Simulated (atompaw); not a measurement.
# A PAW (atompaw) potential for Au, from input to tests

Aim: build the potential from the settings below, then test how well it stands in for the atom: scattering, ghost states and the plane-wave cutoff that it needs.

Program: atompaw 4.2.0.5. Reference atom: PBE, non-relativistic, spherical and spin-unpolarised. All values are calculated.

### 1 Starting point

The settings as typed:

- element: gold (Au, Z = 79)
- type: PAW
- frozen core: [Kr] 4d10 4f14 5s2
- valence charge: 17
- reference configuration: 5p6 5d10 6s1 6p0
- partial waves: 6s (bound): rc 2.30 bohr; 6s channel at 0.3 Ry: rc 2.30 bohr; 5p (bound): rc 1.55 bohr; 6p (bound, empty): rc 2.30 bohr; 5d (bound): rc 2.30 bohr; 5d channel at 3.95 Ry: rc 2.30 bohr
- local potential: troulliermartins scheme with l = 3 at 0 Ry, radius 1.60 bohr
- core correction: smooth core density matched at 1.55 bohr
- augmentation charge: sinc compensation charge, radius 1.90 bohr; PAW radius 2.30 bohr; waves and projectors: custom polynom2 7 10 vanderbiltortho

An earlier all-electron run gives the scale for the radii.

All-electron outer shells of the reference configuration (PBE, non-relativistic, ld1.x):

```json
{"shell": "4f", "level (eV)": "-94.40", "outermost node (bohr)": "–", "outermost maximum (bohr)": "0.37"}
{"shell": "5s", "level (eV)": "-84.49", "outermost node (bohr)": "0.53", "outermost maximum (bohr)": "0.93"}
{"shell": "5p", "level (eV)": "-54.25", "outermost node (bohr)": "0.54", "outermost maximum (bohr)": "0.99"}
{"shell": "5d", "level (eV)": "-8.07", "outermost node (bohr)": "0.56", "outermost maximum (bohr)": "1.20"}
{"shell": "6s", "level (eV)": "-4.12", "outermost node (bohr)": "1.24", "outermost maximum (bohr)": "2.70"}
{"shell": "6p", "level (eV)": "-0.82", "outermost node (bohr)": "1.38", "outermost maximum (bohr)": "3.93"}
```

### 2 The generation run

File Au.input:

```
Au 79
GGA-PBE loggrid 2001 logderivrange -6 5 276
6 6 5 4 0 0
6 0 1
6 1 0
0 0 0
c
c
c
c
c
v
c
c
c
v
v
c
c
v
c
2
2.30 1.90 1.60 1.55
y
0.3
n
n
y
3.95
n
custom polynom2 7 10 vanderbiltortho sinc
3 0 troulliermartins
2.30
2.30
1.55
2.30
2.30
2.30
PWSCFOUT
UPFDX 0.0125d0 UPFXMIN -7.d0 UPFZMESH 79.d0
END
```

Launch:

```sh
$ atompaw < Au.input > Au.log
```

The output, the file Au (summary file):

```text
 Completed calculations for Au (AE)

 Exchange-correlation type: GGA, Perdew-Burke-Ernzerhof

 Radial integration grid is logarithmic 
 r0 =   8.6915222E-05 h =   6.8663025E-03   n =      2001 rmax =   8.0000000E+01

 Non-relativistic calculation

 AEatom converged in  32 iterations
   nz     =  79.00
   delta  =       3.995877962386E-17

 All Electron Orbital energies:         
  n  l      occupancy      energy
  1  0      2.0000000E+00 -5.3707723E+03
  2  0      2.0000000E+00 -8.9625676E+02
  3  0      2.0000000E+00 -2.0975053E+02
  4  0      2.0000000E+00 -4.4233780E+01
  5  0      2.0000000E+00 -6.2102806E+00
  6  0      1.0000000E+00 -3.0285139E-01
  2  1      6.0000000E+00 -8.6165272E+02
  3  1      6.0000000E+00 -1.9343929E+02
  4  1      6.0000000E+00 -3.7197291E+01
  5  1      6.0000000E+00 -3.9875798E+00
  6  1      0.0000000E+00 -6.0595331E-02
  3  2      1.0000000E+01 -1.6301008E+02
  4  2      1.0000000E+01 -2.4263048E+01
  5  2      1.0000000E+01 -5.9303028E-01
  4  3      1.4000000E+01 -6.9383494E+00

 Total energy
   Total                    :   -35738.27215668839926

 ---
 Completed calculations for Au (SC)

 Exchange-correlation type: GGA, Perdew-Burke-Ernzerhof

 Radial integration grid is logarithmic 
 r0 =   8.6915222E-05 h =   6.8663025E-03   n =      2001 rmax =   8.0000000E+01

 Non-relativistic calculation

 SCatom converged in   1 iterations
   nz     =  79.00
   delta  =       6.080568722566E-17

 Valence Electron Orbital energies:         
  n  l      occupancy      energy
   6  0      1.0000000E+00 -3.0285139E-01
   5  1      6.0000000E+00 -3.9875798E+00
   6  1      0.0000000E+00 -6.0595331E-02
   5  2      1.0000000E+01 -5.9303028E-01

 Total energy
   Total                    :   -35738.27215669079305
   Valence                  :     -855.13823865001507

 PAW parameters: 
       lmax =            2
         rc =    2.3140009677598217     
        irc =         1485
   rc_shape =    1.9092559544170458     
    rc_vloc =    1.6080906195784230     
    rc_core =    1.5538164401661232     
   Vloc: Norm-conserving Troullier-Martins with l= 3;e=   0.0000E+00
   Projector type: improved polynomial pseudization + Vanderbilt ortho.
   Sinc^2 compensation charge shape zeroed at   1.9093E+00

 Number of basis functions     6
 No.   n  nodes  l      Energy         Cp coeff         Occ
  1    6    5    0   -0.3028514E+00  0.2923667E+03  0.1000000E+01
  2  999    6    0    0.3000000E+00  0.5509685E+02  0.0000000E+00
  3    5    3    1   -0.3987580E+01  0.4932727E+00  0.6000000E+01
  4    6    4    1   -0.6059533E-01  0.1650716E+02  0.0000000E+00
  5    5    2    2   -0.5930303E+00  0.3642848E+01  0.1000000E+02
  6  999    3    2    0.3950000E+01 -0.8112431E+00  0.0000000E+00

 Eigenvalues of overlap operator (in the basis of projectors):
    1        5.89298223E-01
    2        6.57173200E-01
    3        1.19615025E+00
    4        4.55924938E+03
    5        6.40209577E+03
    6        7.96909433E+03

 Orbital leakage outside PAW augmentation regions
   orb  is_core?  %out_of_sphere
   1 0    T           0.00
   2 0    T           0.00
   3 0    T           0.00
   4 0    T           0.00
   5 0    T           0.24
   6 0    F          79.64
   2 1    T           0.00
   3 1    T           0.00
   4 1    T           0.00
   5 1    F           0.84
   6 1    F          95.28
   3 2    T           0.00
   4 2    T           0.00
   5 2    F          13.23
   4 3    T           0.00

 Summary of PAW energies
   Total valence energy     :   -855.13825726623247
   Smooth energy            :     20.64457898462367
   One center               :   -875.78283625085612
   Smooth kinetic           :     36.89461556327406
   Vloc energy              :    -20.58805911533568
   Smooth exch-corr         :    -13.81656663314562
   One-center xc            :   -669.94411435367556
```

It took 0.89 s on 1 thread, shared host.

All-electron and pseudo partial waves u(r) = r·R(r), from the program's wave files:

```csv
r (bohr),6p AE,6p PS,5p AE,5p PS
0.088,-0.0169,-0.0001,0.1052,0.0182
0.177,-0.0471,-0.0003,0.3016,0.0718
0.265,0.0503,-0.0006,-0.3102,0.1551
0.354,0.0936,-0.0008,-0.5981,0.2630
0.442,0.0623,-0.0008,-0.4268,0.3846
0.531,-0.0035,-0.0004,-0.0333,0.5137
0.619,-0.0690,0.0007,0.3762,0.6386
0.708,-0.1186,0.0027,0.7120,0.7534
0.796,-0.1465,0.0060,0.9384,0.8479
0.885,-0.1545,0.0107,1.0665,0.9179
0.973,-0.1459,0.0172,1.1122,0.9581
1.062,-0.1249,0.0258,1.0988,0.9692
1.150,-0.0958,0.0365,1.0462,0.9534
1.238,-0.0617,0.0494,0.9703,0.9154
1.327,-0.0244,0.0648,0.8814,0.8578
1.415,0.0134,0.0823,0.7898,0.7843
1.504,0.0512,0.1020,0.6988,0.6986
1.592,0.0874,0.1232,0.6136,0.6136
1.681,0.1223,0.1460,0.5342,0.5342
1.769,0.1548,0.1695,0.4633,0.4633
1.858,0.1856,0.1938,0.3992,0.3992
1.946,0.2137,0.2177,0.3434,0.3434
2.035,0.2400,0.2415,0.2939,0.2939
2.123,0.2638,0.2642,0.2513,0.2513
2.212,0.2859,0.2859,0.2141,0.2141
2.300,0.3057,0.3057,0.1824,0.1824
```

### 3 Logarithmic derivatives

Taken from the files of the generation run. The phase is arctan(r·u′/u) with u = r·R, unwrapped, with energies in Ry. A pole is an energy at which the radial function vanishes at the test radius. The pseudo phase is shifted by a multiple of π to meet the all-electron one at the reference energy. Levels narrower than the energy grid can be missing from the poles. The last column is the largest difference on the grid between −1 and +1 Ry.

| channel | radius (bohr) | reference (Ry) | poles AE | poles PS | window around the reference with phases within 0.05 rad (Ry) | largest difference near zero (rad) |
| --- | --- | --- | --- | --- | --- | --- |
| s | 2.31 | -0.30 | 3.90 | 3.66 | -5.9 to 4.4 | 0.000 |
| p | 2.31 | -0.06 | -3.87 | -3.87, 2.69 | below 0.8 | 0.093 |
| d | 2.31 | -0.59 | -0.02 | -0.03 | the whole range | 0.006 |

Phases (rad) along the scan:

```csv
E (Ry),p AE,p PS,d AE,d PS
-6.00,1.370,1.366,1.392,1.391
-5.52,1.353,1.349,1.384,1.383
-5.04,1.328,1.323,1.375,1.373
-4.56,1.266,1.259,1.364,1.362
-4.08,-0.417,-0.432,1.350,1.348
-3.60,-1.697,-1.700,1.333,1.331
-3.12,-1.762,-1.766,1.311,1.309
-2.64,-1.798,-1.802,1.280,1.277
-2.16,-1.831,-1.836,1.231,1.228
-1.68,-1.869,-1.873,1.139,1.135
-1.20,-1.916,-1.919,0.865,0.860
-0.72,-1.981,-1.983,-0.681,-0.682
-0.24,-2.080,-2.081,-1.473,-1.474
0.24,-2.252,-2.254,-1.644,-1.646
0.72,-2.593,-2.627,-1.732,-1.735
1.20,-3.239,-3.422,-1.803,-1.806
1.68,-3.892,-4.149,-1.879,-1.883
2.16,-4.238,-4.492,-1.981,-1.985
2.64,-4.413,-4.695,-2.144,-2.149
3.12,-4.514,-4.886,-2.465,-2.470
3.60,-4.580,-5.204,-3.120,-3.121
4.08,-4.627,-6.092,-3.838,-3.838
4.56,-4.664,-7.090,-4.209,-4.211
```

### 4 Cutoff and ghost test in a Bessel basis

This step uses the generator's waves and projectors in a separate script. Basis: spherical Bessel functions vanishing at 20 bohr, q² up to the cutoff; potential fixed at the reference.

All-electron valence levels (Ry): 6s -0.3029, 5p -3.9876, 6p -0.0606, 5d -0.5930. The lowest levels of each channel (Ry) by cutoff; the last column sums, over occupied levels, occupation times the distance from the level at 400 Ry. A positive value at high cutoff is not a bound level.

```csv
cutoff (Ry),s #1,s #2,p #1,p #2,d #1,f #1,Σ f·Δε (mRy)
8,-11.7101,-0.3021,-0.0633,0.0527,-0.4609,0.1085,24867.5
21,-15.0302,-0.3028,-3.9796,-0.0605,-0.5914,0.1085,64.7
35,-15.2177,-0.3029,-3.9865,-0.0605,-0.5927,0.1085,9.5
45,-15.2198,-0.3029,-3.9867,-0.0605,-0.5929,0.1085,6.6
70,-15.2244,-0.3029,-3.9870,-0.0605,-0.5930,0.1085,4.0
120,-15.2245,-0.3029,-3.9872,-0.0605,-0.5930,0.1085,2.5
180,-15.2250,-0.3029,-3.9874,-0.0605,-0.5930,0.1085,1.0
230,-15.2250,-0.3029,-3.9875,-0.0605,-0.5930,0.1085,0.4
400,-15.2251,-0.3029,-3.9876,-0.0605,-0.5930,0.1085,0.0
```

The sum stays within 10 mRy from 35 Ry and within 1 mRy from 180 Ry. The sum leaves out empty levels, which can need more. Ghost test: ghost state, bound below the all-electron valence or empty levels of the same l: s at -207.1 eV.

### 5 Results

| quantity | value |
| --- | --- |
| cutoffs for 10 and 1 mRy, occupied levels | 35 Ry and 180 Ry |
| bound ghosts | s at -207.15 eV |
| largest phase difference near zero energy, channels read | 0.093 rad |
| lowest eigenvalue of the overlap (Bessel basis) | 0.169 (s) |
| share of valence orbitals outside the PAW sphere | 6s 80 %, 5p 1 %, 6p 95 %, 5d 13 % |
| UPF file | written |

**Reading.** It has a bound ghost (s), a state that the atom doesn't have, and that rules the file out. It counts as soft on the atom at that tolerance, with 35 Ry needed at the looser tolerance. The tighter tolerance needs 180 Ry, and converged work needs a cutoff nearer that. The slowest occupied level is 5p: taken alone it needs 40 Ry to come within 1 mRy, against 25 Ry for 5d. Of the channels read, p scatters worst near zero energy, by up to 0.09 rad. A non-relativistic atom is unphysical at this Z; the numbers test the scheme, not the element.
